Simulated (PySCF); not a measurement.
# GaH8NOSi: core binding energies at several levels of theory, part 2 of 3

PySCF 2.14.0. Atoms count from 0.

### 6 Core-electron binding energies: PBE, X2C

Job settings and geometry (Å):

```
{"job": {"kind": "xps", "xc": "PBE"}, "charge": 0, "multiplicity": 1}
N     -2.012601    -0.742479    -0.101140
Ga    -0.794356     0.975737     0.133994
O      0.690309    -0.094292     0.036057
Si     2.324437    -0.055043    -0.002042
H     -3.020496    -0.601193    -0.160705
H     -1.820406    -1.373356     0.677551
H     -1.700895    -1.215831    -0.949911
H     -1.160188     1.456371     1.588581
H     -1.095018     1.790731    -1.180370
H      2.856681    -1.425211    -0.296753
H      2.854375     0.870616    -1.059604
H      2.919082     0.385963     1.304295
```

Level: delta-SCF UKS PBE, pcX-2 on the ionised atom, pcseg-1 elsewhere, spin-free X2C.

What it wrote:

```text
ground state, core basis on atom 0 (N), 144 functions
  cycle   1  E = -2363.97226785  |g| = 9.31e-01
  cycle   2  E = -2362.31899110  |g| = 2.75e+00
  cycle   3  E = -2364.12541288  |g| = 2.94e-01
  cycle   4  E = -2364.13766997  |g| = 2.22e-01
  cycle   5  E = -2364.14679683  |g| = 4.36e-02
  cycle   6  E = -2364.14736503  |g| = 7.42e-03
  cycle   7  E = -2364.14738103  |g| = 1.74e-03
  cycle   8  E = -2364.14738113  |g| = 3.81e-04
  E(ground) = -2364.15133297 Eh
hole in N 1s of atom 0
  cycle   1  E = -2348.52749428  |g| = 1.87e+00
  cycle   2  E = -2338.94216995  |g| = 3.61e+00
  cycle   3  E = -2348.84962855  |g| = 7.57e-01
  cycle   4  E = -2348.74534321  |g| = 1.04e+00
  cycle   5  E = -2349.17549933  |g| = 2.53e-01
  cycle   6  E = -2349.20344975  |g| = 4.86e-02
  cycle   7  E = -2349.20500758  |g| = 1.35e-02
  cycle   8  E = -2349.20511555  |g| = 2.28e-03
  cycle   9  E = -2349.20511668  |g| = 6.94e-04
  cycle  10  E = -2349.20511881  |g| = 1.26e-04
  E(ion) = -2349.20930788 Eh   <S^2> = 0.7585   hole on atom = 1.000   binding energy = 406.593 eV
ground state, core basis on atom 2 (O), 144 functions
  cycle   1  E = -2364.16778379  |g| = 1.18e-01
  cycle   2  E = -2364.16575867  |g| = 1.15e-01
  cycle   3  E = -2364.16646436  |g| = 9.79e-02
  cycle   4  E = -2364.16816807  |g| = 1.08e-02
  cycle   5  E = -2364.16819416  |g| = 1.90e-03
  cycle   6  E = -2364.16819202  |g| = 2.56e-04
  E(ground) = -2364.17200797 Eh
hole in O 1s of atom 2
  cycle   1  E = -2343.65169318  |g| = 2.26e+00
  cycle   2  E = -2342.85618665  |g| = 2.48e+00
  cycle   3  E = -2344.44113525  |g| = 4.12e-01
  cycle   4  E = -2344.49169340  |g| = 1.24e-01
  cycle   5  E = -2344.49834313  |g| = 3.82e-02
  cycle   6  E = -2344.49897545  |g| = 1.20e-02
  cycle   7  E = -2344.49904328  |g| = 2.48e-03
  cycle   8  E = -2344.49904774  |g| = 2.95e-04
  E(ion) = -2344.50278623 Eh   <S^2> = 0.7569   hole on atom = 1.000   binding energy = 535.227 eV
ground state, core basis on atom 3 (Si), 155 functions
  cycle   1  E = -2364.20886212  |g| = 2.77e-01
  cycle   2  E = -2364.20541846  |g| = 1.58e-01
  cycle   3  E = -2364.19972287  |g| = 2.29e-01
  cycle   4  E = -2364.20979193  |g| = 2.34e-02
  cycle   5  E = -2364.20989500  |g| = 2.31e-03
  cycle   6  E = -2364.20989748  |g| = 6.92e-04
  cycle   7  E = -2364.20989568  |g| = 3.43e-04
  E(ground) = -2364.21461893 Eh
hole in Si 1s of atom 3
  cycle   1  E = -2295.40102561  |g| = 4.41e+00
  cycle   2  E = -2293.87987862  |g| = 2.60e+00
  cycle   3  E = -2289.51959438  |g| = 2.42e+00
  cycle   4  E = -2296.32386975  |g| = 5.75e-01
  cycle   5  E = -2296.30411022  |g| = 6.66e-01
  cycle   6  E = -2296.45772024  |g| = 1.99e-01
  cycle   7  E = -2296.47830174  |g| = 4.84e-02
  cycle   8  E = -2296.47916387  |g| = 1.90e-02
  cycle   9  E = -2296.47932868  |g| = 3.65e-03
  cycle  10  E = -2296.47933380  |g| = 6.43e-04
  cycle  11  E = -2296.47933541  |g| = 9.93e-05
  E(ion) = -2296.48391017 Eh   <S^2> = 0.7514   hole on atom = 1.000   binding energy = 1843.046 eV
hole in Si 2p of atom 3
  cycle   1  E = -2359.99030206  |g| = 1.23e+00
  cycle   2  E = -2358.36846775  |g| = 1.60e+00
  cycle   3  E = -2360.08466979  |g| = 5.50e-01
  cycle   4  E = -2360.29300289  |g| = 2.00e-01
  cycle   5  E = -2360.28951938  |g| = 2.51e-01
  cycle   6  E = -2360.31365626  |g| = 3.13e-02
  cycle   7  E = -2360.31425975  |g| = 5.47e-03
  cycle   8  E = -2360.31427522  |g| = 1.50e-03
  cycle   9  E = -2360.31427687  |g| = 5.94e-04
  cycle  10  E = -2360.31427668  |g| = 1.76e-04
  E(ion) = -2360.31887964 Eh   <S^2> = 0.7514   hole on atom = 1.002   binding energy = 106.008 eV
  2p3/2 = 105.780 eV   2p1/2 = 106.404 eV
```

It took 26 s on 1 thread of Arm Neoverse N1, shared host; peak memory 0.56 GiB.

Binding energies by hole, beside the orbital energy of the ground state; the difference holds orbital relaxation and, for a density functional, its self-interaction error:

| hole | stands for | environment | ΔSCF (eV; 2p as the shell's mean) | −ε (eV) | ⟨S²⟩ |
| --- | --- | --- | --- | --- | --- |
| N1s on N0 | N0 | donor nitrogen of a Lewis adduct | 406.59 | 382.6 | 0.759 |
| O1s on O2 | O2 | oxygen bonded to Ga, Si | 535.23 | 509.3 | 0.757 |
| Si1s on Si3 | Si3 | silicon bonded to O, 3 H | 1843.05 | 1783.1 | 0.751 |
| Si2p on Si3 | Si3 | silicon bonded to O, 3 H | 105.99 | 93.6 | 0.751 |

With the spin-orbit splitting: Si3 2p3/2 105.78, 2p1/2 106.40 eV. The table gives each 2p level as the mean over the whole 2p shell (two parts 2p3/2, one part 2p1/2), which differs a little from the single hole in the log.

### 7 Core holes by ΔSCF: HF, X2C

Settings changed since step 6:

```diff
@@ -1,2 +1,2 @@
-{"job": {"kind": "xps", "xc": "PBE"}, "charge": 0, "multiplicity": 1}
+{"job": {"kind": "xps", "xc": "HF"}, "charge": 0, "multiplicity": 1}
 N     -2.012601    -0.742479    -0.101140
```

Method: delta-SCF UKS HF, pcX-2 on the ionised atom, pcseg-1 elsewhere, spin-free X2C.

What it wrote:

```text
ground state, core basis on atom 0 (N), 144 functions
  cycle   1  E = -2361.61604562  |g| = 6.33e-01
  cycle   2  E = -2361.67825467  |g| = 4.51e-01
  cycle   3  E = -2361.71736667  |g| = 5.94e-02
  cycle   4  E = -2361.71864131  |g| = 9.92e-03
  cycle   5  E = -2361.71867537  |g| = 3.18e-03
  cycle   6  E = -2361.71867917  |g| = 1.02e-03
  cycle   7  E = -2361.71867965  |g| = 2.65e-04
  E(ground) = -2361.71867965 Eh
hole in N 1s of atom 0
  cycle   1  E = -2346.07747241  |g| = 1.83e+00
  cycle   2  E = -2346.51232214  |g| = 9.52e-01
  cycle   3  E = -2346.74511352  |g| = 1.01e-01
  cycle   4  E = -2346.74857893  |g| = 2.09e-02
  cycle   5  E = -2346.74908667  |g| = 1.21e-02
  cycle   6  E = -2346.74927204  |g| = 6.58e-03
  cycle   7  E = -2346.74932808  |g| = 1.80e-03
  cycle   8  E = -2346.74933328  |g| = 3.53e-04
  E(ion) = -2346.74933328 Eh   <S^2> = 0.7756   hole on atom = 1.000   binding energy = 407.337 eV
ground state, core basis on atom 2 (O), 144 functions
  cycle   1  E = -2361.74232823  |g| = 4.30e-02
  cycle   2  E = -2361.74253332  |g| = 1.36e-02
  cycle   3  E = -2361.74256212  |g| = 6.35e-03
  cycle   4  E = -2361.74256905  |g| = 7.82e-04
  cycle   5  E = -2361.74256920  |g| = 2.87e-04
  E(ground) = -2361.74256920 Eh
hole in O 1s of atom 2
  cycle   1  E = -2341.22953993  |g| = 2.21e+00
  cycle   2  E = -2341.75744058  |g| = 1.20e+00
  cycle   3  E = -2342.06359726  |g| = 9.72e-02
  cycle   4  E = -2342.06626183  |g| = 1.96e-02
  cycle   5  E = -2342.06662046  |g| = 9.09e-03
  cycle   6  E = -2342.06671644  |g| = 2.64e-03
  cycle   7  E = -2342.06672281  |g| = 8.95e-04
  cycle   8  E = -2342.06672354  |g| = 2.49e-04
  E(ion) = -2342.06672354 Eh   <S^2> = 0.7692   hole on atom = 1.000   binding energy = 535.407 eV
ground state, core basis on atom 3 (Si), 155 functions
  cycle   1  E = -2361.78330822  |g| = 8.48e-02
  cycle   2  E = -2361.78370135  |g| = 3.34e-02
  cycle   3  E = -2361.78386630  |g| = 1.29e-02
  cycle   4  E = -2361.78389796  |g| = 9.44e-04
  cycle   5  E = -2361.78389836  |g| = 2.93e-04
  E(ground) = -2361.78389836 Eh
hole in Si 1s of atom 3
  cycle   1  E = -2292.85402793  |g| = 4.31e+00
  cycle   2  E = -2293.79806243  |g| = 9.93e-01
  cycle   3  E = -2293.88781964  |g| = 1.04e-01
  cycle   4  E = -2293.89019067  |g| = 4.97e-02
  cycle   5  E = -2293.89112346  |g| = 7.59e-03
  cycle   6  E = -2293.89116891  |g| = 2.96e-03
  cycle   7  E = -2293.89118399  |g| = 1.51e-03
  cycle   8  E = -2293.89118998  |g| = 6.09e-04
  cycle   9  E = -2293.89119084  |g| = 2.93e-04
  E(ion) = -2293.89119084 Eh   <S^2> = 0.7543   hole on atom = 1.000   binding energy = 1847.455 eV
hole in Si 2p of atom 3
  cycle   1  E = -2357.57012213  |g| = 1.20e+00
  cycle   2  E = -2357.85397087  |g| = 3.87e-01
  cycle   3  E = -2357.87874868  |g| = 4.61e-02
  cycle   4  E = -2357.87942677  |g| = 2.66e-02
  cycle   5  E = -2357.87975450  |g| = 6.84e-03
  cycle   6  E = -2357.87982395  |g| = 3.53e-03
  cycle   7  E = -2357.87985476  |g| = 1.43e-03
  cycle   8  E = -2357.87986023  |g| = 5.14e-04
  cycle   9  E = -2357.87986071  |g| = 2.23e-04
  E(ion) = -2357.87986071 Eh   <S^2> = 0.7598   hole on atom = 1.002   binding energy = 106.234 eV
  2p3/2 = 106.035 eV   2p1/2 = 106.630 eV
```

Run time: 34 s. Hardware: 1 thread of Arm Neoverse N1, shared host; peak memory 0.56 GiB.

Binding energies by hole, beside the orbital energy of the ground state; the difference holds orbital relaxation and, for a density functional, its self-interaction error:

| hole | stands for | environment | ΔSCF (eV; 2p as the shell's mean) | −ε (eV) | ⟨S²⟩ |
| --- | --- | --- | --- | --- | --- |
| N1s on N0 | N0 | donor nitrogen of a Lewis adduct | 407.34 | 425.6 | 0.776 |
| O1s on O2 | O2 | oxygen bonded to Ga, Si | 535.41 | 558.2 | 0.769 |
| Si1s on Si3 | Si3 | silicon bonded to O, 3 H | 1847.45 | 1875.7 | 0.754 |
| Si2p on Si3 | Si3 | silicon bonded to O, 3 H | 106.23 | 114.7 | 0.760 |

With the spin-orbit splitting: Si3 2p3/2 106.03, 2p1/2 106.63 eV. The table gives each 2p level as the mean over the whole 2p shell (two parts 2p3/2, one part 2p1/2), which differs a little from the single hole in the log.

### 8 Core holes by ΔSCF: SCAN, X2C

Settings changed since step 7:

```diff
@@ -1,2 +1,2 @@
-{"job": {"kind": "xps", "xc": "HF"}, "charge": 0, "multiplicity": 1}
+{"job": {"kind": "xps", "basis": "pcX-1"}, "charge": 0, "multiplicity": 1}
 N     -2.012601    -0.742479    -0.101140
```

Level: delta-SCF UKS SCAN, pcX-1 on the ionised atom, pcseg-1 elsewhere, spin-free X2C.

What it wrote:

```text
ground state, core basis on atom 0 (N), 123 functions
  cycle   1  E = -2364.44511092  |g| = 8.38e-01
  cycle   2  E = -2363.61158960  |g| = 2.11e+00
  cycle   3  E = -2364.57936177  |g| = 1.81e-01
  cycle   4  E = -2364.58466890  |g| = 1.18e-01
  cycle   5  E = -2364.58728768  |g| = 2.16e-02
  cycle   6  E = -2364.58742361  |g| = 3.16e-03
  cycle   7  E = -2364.58742535  |g| = 8.20e-04
  cycle   8  E = -2364.58742354  |g| = 1.59e-04
  E(ground) = -2364.87899741 Eh
hole in N 1s of atom 0
  cycle   1  E = -2348.93264666  |g| = 1.85e+00
  cycle   2  E = -2342.03398251  |g| = 3.10e+00
  cycle   3  E = -2349.29671804  |g| = 7.01e-01
  cycle   4  E = -2349.43584929  |g| = 6.49e-01
  cycle   5  E = -2349.57956769  |g| = 2.67e-01
  cycle   6  E = -2349.60861644  |g| = 2.95e-02
  cycle   7  E = -2349.60916379  |g| = 7.58e-03
  cycle   8  E = -2349.60919914  |g| = 2.22e-03
  cycle   9  E = -2349.60920388  |g| = 7.58e-04
  cycle  10  E = -2349.60920456  |g| = 2.97e-04
  E(ion) = -2349.90091220 Eh   <S^2> = 0.7639   hole on atom = 1.000   binding energy = 407.574 eV
ground state, core basis on atom 2 (O), 123 functions
  cycle   1  E = -2364.59016945  |g| = 5.04e-02
  cycle   2  E = -2364.58915533  |g| = 8.58e-02
  cycle   3  E = -2364.59056123  |g| = 1.29e-02
  cycle   4  E = -2364.59057881  |g| = 8.12e-03
  cycle   5  E = -2364.59059291  |g| = 2.81e-04
  E(ground) = -2364.88077223 Eh
hole in O 1s of atom 2
  cycle   1  E = -2344.04454527  |g| = 2.23e+00
  cycle   2  E = -2343.58201871  |g| = 2.19e+00
  cycle   3  E = -2344.83207875  |g| = 3.86e-01
  cycle   4  E = -2344.87592950  |g| = 7.31e-02
  cycle   5  E = -2344.87801819  |g| = 2.60e-02
  cycle   6  E = -2344.87829894  |g| = 1.09e-02
  cycle   7  E = -2344.87835117  |g| = 2.59e-03
  cycle   8  E = -2344.87835393  |g| = 7.26e-04
  cycle   9  E = -2344.87835573  |g| = 1.60e-04
  E(ion) = -2345.17087352 Eh   <S^2> = 0.7625   hole on atom = 1.000   binding energy = 536.334 eV
ground state, core basis on atom 3 (Si), 135 functions
  cycle   1  E = -2364.68476217  |g| = 1.86e-01
  cycle   2  E = -2364.68416893  |g| = 7.69e-02
  cycle   3  E = -2364.68290939  |g| = 1.06e-01
  cycle   4  E = -2364.68509097  |g| = 1.15e-02
  cycle   5  E = -2364.68510856  |g| = 8.94e-04
  cycle   6  E = -2364.68511056  |g| = 9.87e-05
  E(ground) = -2364.93736444 Eh
hole in Si 1s of atom 3
  cycle   1  E = -2295.77008517  |g| = 4.35e+00
  cycle   2  E = -2294.64652413  |g| = 2.28e+00
  cycle   3  E = -2292.07759316  |g| = 2.25e+00
  cycle   4  E = -2296.63124154  |g| = 6.35e-01
  cycle   5  E = -2296.67164264  |g| = 5.97e-01
  cycle   6  E = -2296.81003133  |g| = 9.67e-02
  cycle   7  E = -2296.81539216  |g| = 3.61e-02
  cycle   8  E = -2296.81589130  |g| = 1.66e-02
  cycle   9  E = -2296.81601782  |g| = 3.76e-03
  cycle  10  E = -2296.81602241  |g| = 5.75e-04
  cycle  11  E = -2296.81602277  |g| = 1.19e-04
  E(ion) = -2297.07766765 Eh   <S^2> = 0.7522   hole on atom = 1.000   binding energy = 1846.556 eV
hole in Si 2p of atom 3
  cycle   1  E = -2360.42856039  |g| = 1.22e+00
  cycle   2  E = -2360.42242998  |g| = 9.78e-01
  cycle   3  E = -2360.70542130  |g| = 2.89e-01
  cycle   4  E = -2360.73013241  |g| = 1.71e-01
  cycle   5  E = -2360.74130493  |g| = 3.27e-02
  cycle   6  E = -2360.74187968  |g| = 5.43e-03
  cycle   7  E = -2360.74188497  |g| = 3.73e-03
  cycle   8  E = -2360.74188957  |g| = 7.46e-04
  cycle   9  E = -2360.74189098  |g| = 1.26e-04
  E(ion) = -2361.00655449 Eh   <S^2> = 0.7512   hole on atom = 1.002   binding energy = 106.963 eV
  2p3/2 = 106.723 eV   2p1/2 = 107.345 eV
```

It took 31 s on 1 thread of Arm Neoverse N1, shared host; peak memory 0.45 GiB.

Binding energies by hole, beside the orbital energy of the ground state; the difference holds orbital relaxation and, for a density functional, its self-interaction error:

| hole | stands for | environment | ΔSCF (eV; 2p as the shell's mean) | −ε (eV) | ⟨S²⟩ |
| --- | --- | --- | --- | --- | --- |
| N1s on N0 | N0 | donor nitrogen of a Lewis adduct | 407.57 | 387.8 | 0.764 |
| O1s on O2 | O2 | oxygen bonded to Ga, Si | 536.33 | 515.0 | 0.763 |
| Si1s on Si3 | Si3 | silicon bonded to O, 3 H | 1846.56 | 1793.1 | 0.752 |
| Si2p on Si3 | Si3 | silicon bonded to O, 3 H | 106.93 | 95.9 | 0.751 |

With the spin-orbit splitting: Si3 2p3/2 106.72, 2p1/2 107.34 eV. The table gives each 2p level as the mean over the whole 2p shell (two parts 2p3/2, one part 2p1/2), which differs a little from the single hole in the log.

### 9 X-ray photoelectron lines: SCAN, X2C

Settings changed since step 8:

```diff
@@ -1,2 +1,2 @@
-{"job": {"kind": "xps", "basis": "pcX-1"}, "charge": 0, "multiplicity": 1}
+{"job": {"kind": "xps", "basis": "def2-TZVP"}, "charge": 0, "multiplicity": 1}
 N     -2.012601    -0.742479    -0.101140
```

Level: delta-SCF UKS SCAN, def2-TZVP on the ionised atom, pcseg-1 elsewhere, spin-free X2C.

What it wrote:

```text
ground state, core basis on atom 0 (N), 130 functions
  cycle   1  E = -2364.46931845  |g| = 8.49e-01
  cycle   2  E = -2363.61749833  |g| = 2.13e+00
  cycle   3  E = -2364.60554708  |g| = 1.98e-01
  cycle   4  E = -2364.61186601  |g| = 1.25e-01
  cycle   5  E = -2364.61490493  |g| = 2.29e-02
  cycle   6  E = -2364.61505237  |g| = 3.21e-03
  cycle   7  E = -2364.61505906  |g| = 8.71e-04
  cycle   8  E = -2364.61505746  |g| = 1.72e-04
  E(ground) = -2364.90715249 Eh
hole in N 1s of atom 0
  cycle   1  E = -2348.95941896  |g| = 1.79e+00
  cycle   2  E = -2341.98069887  |g| = 2.90e+00
  cycle   3  E = -2349.25022105  |g| = 7.65e-01
  cycle   4  E = -2349.46780968  |g| = 6.05e-01
  cycle   5  E = -2349.58610680  |g| = 2.90e-01
  cycle   6  E = -2349.62006038  |g| = 2.86e-02
  cycle   7  E = -2349.62058791  |g| = 7.51e-03
  cycle   8  E = -2349.62062550  |g| = 2.29e-03
  cycle   9  E = -2349.62062832  |g| = 7.10e-04
  cycle  10  E = -2349.62062809  |g| = 2.85e-04
  E(ion) = -2349.91223582 Eh   <S^2> = 0.7632   hole on atom = 1.000   binding energy = 408.032 eV
ground state, core basis on atom 2 (O), 130 functions
  cycle   1  E = -2364.63315116  |g| = 7.21e-02
  cycle   2  E = -2364.62940038  |g| = 1.59e-01
  cycle   3  E = -2364.63402753  |g| = 7.93e-03
  cycle   4  E = -2364.63404050  |g| = 1.35e-03
  cycle   5  E = -2364.63403914  |g| = 3.13e-04
  E(ground) = -2364.92470801 Eh
hole in O 1s of atom 2
  cycle   1  E = -2344.08051907  |g| = 2.15e+00
  cycle   2  E = -2343.65581644  |g| = 1.96e+00
  cycle   3  E = -2344.82366871  |g| = 4.61e-01
  cycle   4  E = -2344.89580819  |g| = 8.29e-02
  cycle   5  E = -2344.89859544  |g| = 2.57e-02
  cycle   6  E = -2344.89888348  |g| = 7.87e-03
  cycle   7  E = -2344.89891027  |g| = 3.03e-03
  cycle   8  E = -2344.89891569  |g| = 5.94e-04
  cycle   9  E = -2344.89891513  |g| = 1.86e-04
  E(ion) = -2345.19165829 Eh   <S^2> = 0.7623   hole on atom = 1.000   binding energy = 536.964 eV
ground state, core basis on atom 3 (Si), 132 functions
  cycle   1  E = -2364.63318512  |g| = 1.24e-01
  cycle   2  E = -2364.62433336  |g| = 2.45e-01
  cycle   3  E = -2364.63568593  |g| = 2.07e-02
  cycle   4  E = -2364.63576266  |g| = 2.21e-03
  cycle   5  E = -2364.63576540  |g| = 7.71e-04
  cycle   6  E = -2364.63576141  |g| = 3.37e-04
  E(ground) = -2364.88881685 Eh
hole in Si 1s of atom 3
  cycle   1  E = -2295.70299636  |g| = 2.95e+00
  cycle   2  E = -2294.44989128  |g| = 1.95e+00
  cycle   3  E = -2295.45415914  |g| = 1.29e+00
  cycle   4  E = -2296.52392984  |g| = 4.63e-01
  cycle   5  E = -2296.55231661  |g| = 4.37e-01
  cycle   6  E = -2296.62847091  |g| = 4.97e-02
  cycle   7  E = -2296.62985115  |g| = 1.77e-02
  cycle   8  E = -2296.63003209  |g| = 3.48e-03
  cycle   9  E = -2296.63003511  |g| = 1.87e-03
  cycle  10  E = -2296.63003791  |g| = 4.37e-04
  E(ion) = -2296.89213344 Eh   <S^2> = 0.7520   hole on atom = 1.000   binding energy = 1850.284 eV
hole in Si 2p of atom 3
  cycle   1  E = -2360.38061192  |g| = 1.18e+00
  cycle   2  E = -2359.86145427  |g| = 1.13e+00
  cycle   3  E = -2360.59872037  |g| = 3.50e-01
  cycle   4  E = -2360.68600648  |g| = 9.16e-02
  cycle   5  E = -2360.68620232  |g| = 1.07e-01
  cycle   6  E = -2360.69074730  |g| = 1.72e-02
  cycle   7  E = -2360.69089838  |g| = 3.98e-03
  cycle   8  E = -2360.69091077  |g| = 2.18e-03
  cycle   9  E = -2360.69091259  |g| = 9.87e-04
  cycle  10  E = -2360.69091256  |g| = 2.98e-04
  E(ion) = -2360.95723185 Eh   <S^2> = 0.7511   hole on atom = 1.003   binding energy = 106.984 eV
  2p3/2 = 106.752 eV   2p1/2 = 107.364 eV
```

It took 35 s on 1 thread of Arm Neoverse N1, shared host; peak memory 0.42 GiB.

Binding energies by hole, beside the orbital energy of the ground state; the difference holds orbital relaxation and, for a density functional, its self-interaction error:

| hole | stands for | environment | ΔSCF (eV; 2p as the shell's mean) | −ε (eV) | ⟨S²⟩ |
| --- | --- | --- | --- | --- | --- |
| N1s on N0 | N0 | donor nitrogen of a Lewis adduct | 408.03 | 387.8 | 0.763 |
| O1s on O2 | O2 | oxygen bonded to Ga, Si | 536.96 | 515.2 | 0.762 |
| Si1s on Si3 | Si3 | silicon bonded to O, 3 H | 1850.28 | 1794.0 | 0.752 |
| Si2p on Si3 | Si3 | silicon bonded to O, 3 H | 106.96 | 95.8 | 0.751 |

With the spin-orbit splitting: Si3 2p3/2 106.75, 2p1/2 107.36 eV. The table gives each 2p level as the mean over the whole 2p shell (two parts 2p3/2, one part 2p1/2), which differs a little from the single hole in the log.

(Continued in part 3 of 3.)
